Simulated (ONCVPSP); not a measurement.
**Pseudopotential generation for chlorine: ONCV, PBE**

Task: generate the file, and judge it by its errors in other configurations, its logarithmic derivatives, its ghosts and its cutoff.

Method: ONCVPSP 4.0.1, PBE, scalar-relativistic.

## Step 1: Starting point

The settings as typed:

```
element                 : chlorine (Cl, Z = 17)
type                    : optimised norm-conserving Vanderbilt (ONCV)
frozen core             : [He]
valence charge          : 15
reference configuration : 2s2 2p6 3s2 3p5
partial waves           : 2s+3s: rc 0.85 bohr, ncon 4, nbas 8, qcut 17.5 1/bohr, 2 projectors; 2p+3p: rc 0.80 bohr, ncon 3, nbas 6, qcut 14.5 1/bohr, 2 projectors; d scattering state at 0.12 Ha: rc 0.90 bohr, ncon 3, nbas 6, qcut 9 1/bohr, 2 projectors, debl 0.8 Ha
local potential         : polynomial inside 0.60 bohr (lpopt 5, dvloc0 3 Ha)
core correction         : not asked for
```

## Step 2: The generation run

The input, Cl.dat:

```
# ATOM AND REFERENCE CONFIGURATION
# atsym  z   nc   nv     iexc    psfile
  Cl 17.00    1    4        4      upf
#
#   n    l    f
    1    0    2.00
    2    0    2.00
    2    1    6.00
    3    0    2.00
    3    1    5.00
#
# PSEUDOPOTENTIAL AND OPTIMIZATION
# lmax
    2
#
#   l,   rc,      ep,       ncon, nbas, qcut
    0    0.85    0.00    4    8   17.50
    1    0.80    0.00    3    6   14.50
    2    0.90    0.12    3    6    9.00
#
# LOCAL POTENTIAL
# lloc, lpopt,  rc(5),   dvloc0
    4    5    0.60    3.00
#
# VANDERBILT-KLEINMAN-BYLANDER PROJECTORs
# l, nproj, debl
    0    2    2.20
    1    2    1.40
    2    2    0.80
#
# MODEL CORE CHARGE
# icmod, fcfact, rcfact
    0    0.00    0.00
#
# LOG DERIVATIVE ANALYSIS
# epsh1, epsh2, depsh
  -11.00    5.00    0.04
#
# OUTPUT GRID
# rlmax, drl
    6.00    0.01
#
# TEST CONFIGURATIONS
# ncnf
    4
# nvcnf
#   n    l    f
    4
    2    0    2.00
    2    1    6.00
    3    0    2.00
    3    1    4.00
#
    4
    2    0    2.00
    2    1    6.00
    3    0    2.00
    3    1    3.00
#
    4
    2    0    2.00
    2    1    6.00
    3    0    2.00
    3    1    2.00
#
    4
    2    0    2.00
    2    1    5.00
    3    0    2.00
    3    1    5.00
#
```

Command:

```console
$ oncvpsp.x < Cl.dat > Cl.out
```

Output in Cl.out (without the consistency checks and plot data):

```text
ONCVPSP  (Optimized Norm-Conservinng Vanderbilt PSeudopotential)
scalar-relativistic version 4.0.1

#   n    l    f        energy (Ha)
    1    0    2.00    -1.0110868E+02
    2    0    2.00    -9.2864454E+00
    2    1    6.00    -7.0422518E+00
    3    0    2.00    -7.6041725E-01
    3    1    5.00    -3.1586689E-01

Reference configufation results
  iterations    23
  all-electron total energy (Ha)   -4.61433302D+02

Begin loop to  construct optimized pseudo wave functions
and semi-local pseudopoentials for all angular momenta

Calculating optimized projector #   1

 for l=   0

    Fraction of norm inside rc  0.967332
    Optimizing pswf for qcut=  17.49 a_B^-1,  ecut= 153.03 Ha
    Residual kinetic energy error=  2.64D-08 Ha

    Energy error per electron        Cutoff
         Ha          eV             Ha
         0.01000     0.27211       39.79
         0.00100     0.02721       49.71
         0.00010     0.00272       73.92
         0.00001     0.00027      102.23

Calculating optimized projector #   2

 for l=   0

    Fraction of norm inside rc  0.087565
    Optimizing pswf for qcut=  17.49 a_B^-1,  ecut= 153.03 Ha
    Residual kinetic energy error=  5.46D-08 Ha

    Energy error per electron        Cutoff
         Ha          eV             Ha
         0.01000     0.27211       32.02
         0.00100     0.02721       48.19
         0.00010     0.00272      100.67
         0.00001     0.00027      122.54

Calculating optimized projector #   1

 for l=   1

    Fraction of norm inside rc  0.953853
    Optimizing pswf for qcut=  14.50 a_B^-1,  ecut= 105.09 Ha
    Residual kinetic energy error=  5.12D-04 Ha

    Energy error per electron        Cutoff
         Ha          eV             Ha
         0.01000     0.27211       86.93
         0.00100     0.02721      100.72
         0.00010     0.00272      207.15

Calculating optimized projector #   2

 for l=   1

    Fraction of norm inside rc  0.050164
    Optimizing pswf for qcut=  14.50 a_B^-1,  ecut= 105.09 Ha
    Residual kinetic energy error=  4.27D-04 Ha

    Energy error per electron        Cutoff
         Ha          eV             Ha
         0.01000     0.27211       80.27
         0.00100     0.02721       98.99
         0.00010     0.00272      157.83
         0.00001     0.00027      262.75

   Wellstate for l =  2  n =  3
     eigenvalue =   0.1200
     asymptotic potential =   0.6200
     half-point radius = 13.8948

   Wellstate for l =  2  n =  4
     eigenvalue =   0.9200
     asymptotic potential =   1.4200
     half-point radius =  4.5543

Calculating optimized projector #   1

 for l=   2

    Fraction of norm inside rc  0.004728
    Optimizing pswf for qcut=   9.01 a_B^-1,  ecut=  40.58 Ha
    Residual kinetic energy error=  1.18D-04 Ha

    Energy error per electron        Cutoff
         Ha          eV             Ha
         0.01000     0.27211        9.48
         0.00100     0.02721       25.78
         0.00010     0.00272       42.00
         0.00001     0.00027      144.12

Calculating optimized projector #   2

 for l=   2

    Fraction of norm inside rc  0.050591
    Optimizing pswf for qcut=   9.01 a_B^-1,  ecut=  40.58 Ha
    Residual kinetic energy error=  1.54D-03 Ha

    Energy error per electron        Cutoff
         Ha          eV             Ha
         0.01000     0.27211       28.21
         0.00100     0.02721       43.38
         0.00010     0.00272      143.89
         0.00001     0.00027      300.28

Construct Vanderbilt / Kleinmman-Bylander projectors

B matrix Hermiticity error, ll=   0
   1   2    1.6642E-03

  Orthonormal projector coefficients  9.1823E+00 -2.9894E-01

B matrix Hermiticity error, ll=   1
   1   2    9.8332E-04

  Orthonormal projector coefficients -1.7327E+01 -6.6088E+00

B matrix Hermiticity error, ll=   2
   1   2    3.8276E-06

  Orthonormal projector coefficients -8.2967E+01 -5.2288E+00

Pseudoatom total energy -176.544160

Diagnostic tests using Vanderbilt-Kleinman-Bylander pseudopotentials
  1 or more projectors used as specified by nproj input data

   l    rcore       rmatch      e in        delta e   norm test  slope test

   0   0.8547753   0.8807281  -9.2864454   0.0000100   1.0004017   1.0003549
   0   0.8547753   0.8807281  -0.7604173   0.0000246   1.0000551   1.0000500

   1   0.8003394   0.8246394  -7.0422518  -0.0001866   1.0002147   1.0002018
   1   0.8003394   0.8246394  -0.3158669   0.0000310   1.0000756   1.0001100

   2   0.9020566   0.9294450   0.1200000  -0.0005025   1.0002089   1.0002089
   2   0.9020566   0.9294450   0.9200000  -0.0006073   1.0002340   1.0002340

 Testing for bound ghosts
   n   l    E NL Schr. Eq   E Basis Diag.   E Cutoff

   1   0       -9.286435       -9.286434    361.67
   2   0       -0.760393       -0.586893    361.67

   2   1       -7.042438       -7.042144    243.47
   3   1       -0.315836        0.070007    243.47

 Testing for highly-localized positive-energy ghosts
       l    <radius>/rc     E Basis Diag.   E Cutoff

       2        0.401127       78.367351    222.94  WARNING - GHOST(+)

Test configuration 0

   n   l     f        eae           eps        diff
   1   0  2.0000 -101.10868280
   2   0  2.0000   -9.28644538   -9.28643537    1.00D-05
   2   1  6.0000   -7.04225176   -7.04243835   -1.87D-04
   3   0  2.0000   -0.76041725   -0.76039265    2.46D-05
   3   1  5.0000   -0.31586689   -0.31583587    3.10D-05

    Total energies and differences
      AE_ref= -4.61433302D+02  AE_tst= -4.61433302D+02  dif=  0.00D+00
      PS_ref= -1.76544160D+02  PS_tst= -1.76544160D+02  dif=  0.00D+00
      PSP excitation error=  0.00D+00

Test configuration 1

   n   l     f        eae           eps        diff
   1   0  2.0000 -101.58997250
   2   0  2.0000   -9.75782389   -9.75747186    3.52D-04
   2   1  6.0000   -7.51474620   -7.51310516    1.64D-03
   3   0  2.0000   -1.17943899   -1.17943168    7.31D-06
   3   1  4.0000   -0.71388463   -0.71379245    9.22D-05

    Total energies and differences
      AE_ref= -4.61433302D+02  AE_tst= -4.60923400D+02  dif=  5.10D-01
      PS_ref= -1.76544160D+02  PS_tst= -1.76034269D+02  dif=  5.10D-01
      PSP excitation error=  1.18D-05

Test configuration 2

   n   l     f        eae           eps        diff
   1   0  2.0000 -102.16287788
   2   0  2.0000  -10.31132582  -10.31054866    7.77D-04
   2   1  6.0000   -8.07035097   -8.06545641    4.89D-03
   3   0  2.0000   -1.65066312   -1.65066250    6.23D-07
   3   1  3.0000   -1.16439521   -1.16413622    2.59D-04

    Total energies and differences
      AE_ref= -4.61433302D+02  AE_tst= -4.59988241D+02  dif=  1.45D+00
      PS_ref= -1.76544160D+02  PS_tst= -1.75099203D+02  dif=  1.44D+00
      PSP excitation error=  1.04D-04

Test configuration 3

   n   l     f        eae           eps        diff
   1   0  2.0000 -102.81896836
   2   0  2.0000  -10.93703232  -10.93572567    1.31D-03
   2   1  6.0000   -8.69929363   -8.68950076    9.79D-03
   3   0  2.0000   -2.16371979   -2.16368528    3.45D-05
   3   1  2.0000   -1.65791535   -1.65731274    6.03D-04

    Total energies and differences
      AE_ref= -4.61433302D+02  AE_tst= -4.58580469D+02  dif=  2.85D+00
      PS_ref= -1.76544160D+02  PS_tst= -1.73691744D+02  dif=  2.85D+00
      PSP excitation error=  4.17D-04

Test configuration 4

   n   l     f        eae           eps        diff
   1   0  2.0000 -103.01406598
   2   0  2.0000  -10.59680243  -10.57248776    2.43D-02
   2   1  5.0000   -8.43410346   -8.31136781    1.23D-01
   3   0  2.0000   -1.29336723   -1.29483253   -1.47D-03
   3   1  5.0000   -0.80368031   -0.80078131    2.90D-03

    Total energies and differences
      AE_ref= -4.61433302D+02  AE_tst= -4.53710039D+02  dif=  7.72D+00
      PS_ref= -1.76544160D+02  PS_tst= -1.68877774D+02  dif=  7.67D+00
      PSP excitation error=  5.69D-02
```

Wall time 2.4 s (1 thread, shared host).

All-electron and pseudo partial waves u(r) = r·R(r), from the program's wave files:

```
r (bohr)   2p AE   2p PS
   0.045  0.2200  0.0612
   0.090  0.6101  0.2323
   0.135  0.9737  0.4869
   0.180  1.2450  0.7851
   0.225  1.4161  1.0822
   0.270  1.4988  1.3377
   0.315  1.5117  1.5213
   0.360  1.4737  1.6169
   0.405  1.4012  1.6233
   0.450  1.3073  1.5535
   0.495  1.2018  1.4275
   0.540  1.0918  1.2698
   0.585  0.9824  1.1034
   0.630  0.8770  0.9458
   0.675  0.7778  0.8083
   0.720  0.6859  0.6945
   0.765  0.6021  0.6028
   0.810  0.5264  0.5262
   0.855  0.4586  0.4585
   0.900  0.3986  0.3985
   0.945  0.3456  0.3456
   0.990  0.2990  0.2990
   1.035  0.2582  0.2581
   1.080  0.2226  0.2225
   1.125  0.1915  0.1915
   1.170  0.1646  0.1645
```

## Step 3: The configuration tests of the same run

The tests as a table, with energies relative to 2s2 2p6 3s2 3p5.

```tsv
valence configuration	charge	ΔE all-electron (eV)	error AE − PS (meV)
2s2 2p6 3s2 3p4	+1	13.875	+0.3
2s2 2p6 3s2 3p3	+2	39.322	+2.8
2s2 2p6 3s2 3p2	+3	77.630	+11
2s2 2p5 3s2 3p5	+1	210.161	+1548
```

## Step 4: Scattering by logarithmic derivatives

Taken from the files of the generation run. The phase is arctan(r·R′/R) of the radial function R, unwrapped, with energies in Ha. A pole is an energy at which the radial function vanishes at the test radius. The pseudo phase is shifted by a multiple of π to meet the all-electron one at the reference energy. Levels narrower than the energy grid can be missing from the poles. The last column is the largest difference on the grid between −0.5 and +0.5 Ha.

| channel | radius (bohr) | reference (Ha) | poles AE | poles PS | window around the reference with phases within 0.05 rad (Ha) | largest difference near zero (rad) |
| --- | --- | --- | --- | --- | --- | --- |
| s | 0.87 | -0.76 | -8.44 | -8.44 | the whole range | 0.000 |
| p | 0.81 | -0.32 | -6.05 | -6.05 | the whole range | 0.000 |
| d | 0.91 | 0.12 | none | none | the whole range | 0.000 |

Phases (rad) along the scan:

| E (Ha) | d AE | d PS | p AE | p PS |
| --- | --- | --- | --- | --- |
| -10.96 | 1.272 | 1.271 | 0.987 | 0.988 |
| -10.08 | 1.256 | 1.256 | 0.847 | 0.848 |
| -9.20 | 1.237 | 1.237 | 0.549 | 0.550 |
| -8.32 | 1.216 | 1.216 | -0.195 | -0.194 |
| -7.44 | 1.190 | 1.190 | -1.073 | -1.073 |
| -6.56 | 1.159 | 1.159 | -1.455 | -1.455 |
| -5.68 | 1.121 | 1.120 | -1.634 | -1.634 |
| -4.80 | 1.071 | 1.071 | -1.745 | -1.745 |
| -3.92 | 1.007 | 1.007 | -1.832 | -1.832 |
| -3.04 | 0.919 | 0.919 | -1.911 | -1.911 |
| -2.16 | 0.793 | 0.793 | -1.995 | -1.995 |
| -1.28 | 0.605 | 0.605 | -2.091 | -2.091 |
| -0.40 | 0.319 | 0.318 | -2.212 | -2.212 |
| 0.48 | -0.079 | -0.080 | -2.373 | -2.373 |
| 1.36 | -0.505 | -0.505 | -2.596 | -2.596 |
| 2.24 | -0.839 | -0.839 | -2.897 | -2.896 |
| 3.12 | -1.064 | -1.065 | -3.257 | -3.254 |
| 4.00 | -1.214 | -1.215 | -3.602 | -3.597 |
| 4.88 | -1.320 | -1.320 | -3.873 | -3.868 |

## Step 5: Convergence and ghost test

Read off the output, the cutoffs (Ha) at which the residual kinetic energy of the hardest occupied pseudo-wave falls to 1 and 0.1 mHa per electron: 101 Ha and 207 Ha.

The program's own ghost test: no bound ghost flagged; GHOST(+) flagged for d at 2132.5 eV.

Cutoff (Ha) at which the first wave of each channel reaches a given error (Ha per electron):

```
  error     s      p     d
1.0e-02  39.8   86.9   9.5
3.2e-03  45.0   93.3  17.2
1.0e-03  49.7  100.7  25.8
3.2e-04  54.4  131.0  33.8
1.0e-04  73.9  207.2  42.0
```

## Step 6: Results

```
                                                quantity                           value
  cutoffs for 1 and 0.1 mHa per electron, occupied waves               101 Ha and 207 Ha
                                            bound ghosts                      none found
                                          GHOST(+) flags                    d at 2132 eV
                            largest test error (AE − PS)  +1548 meV, for 2s2 2p5 3s2 3p5
largest phase difference near zero energy, channels read                       0.000 rad
```

The worst unpolarised test, 2s2 2p5 3s2 3p5, is off by 1548 meV on 210.2 eV; by total energies transferability rates as poor. That test lies far up in energy; among those under 40 eV, nearer to bonding, the largest error is 2.8 meV. The potential is very hard: the looser tolerance needs 101 Ha. It is free of bound ghosts as far as tested. Near zero energy the phases of the channels with partial waves agree within 0.001 rad. The program also flags highly localised states, GHOST(+) (d). All of this concerns the isolated atom, not yet a solid.
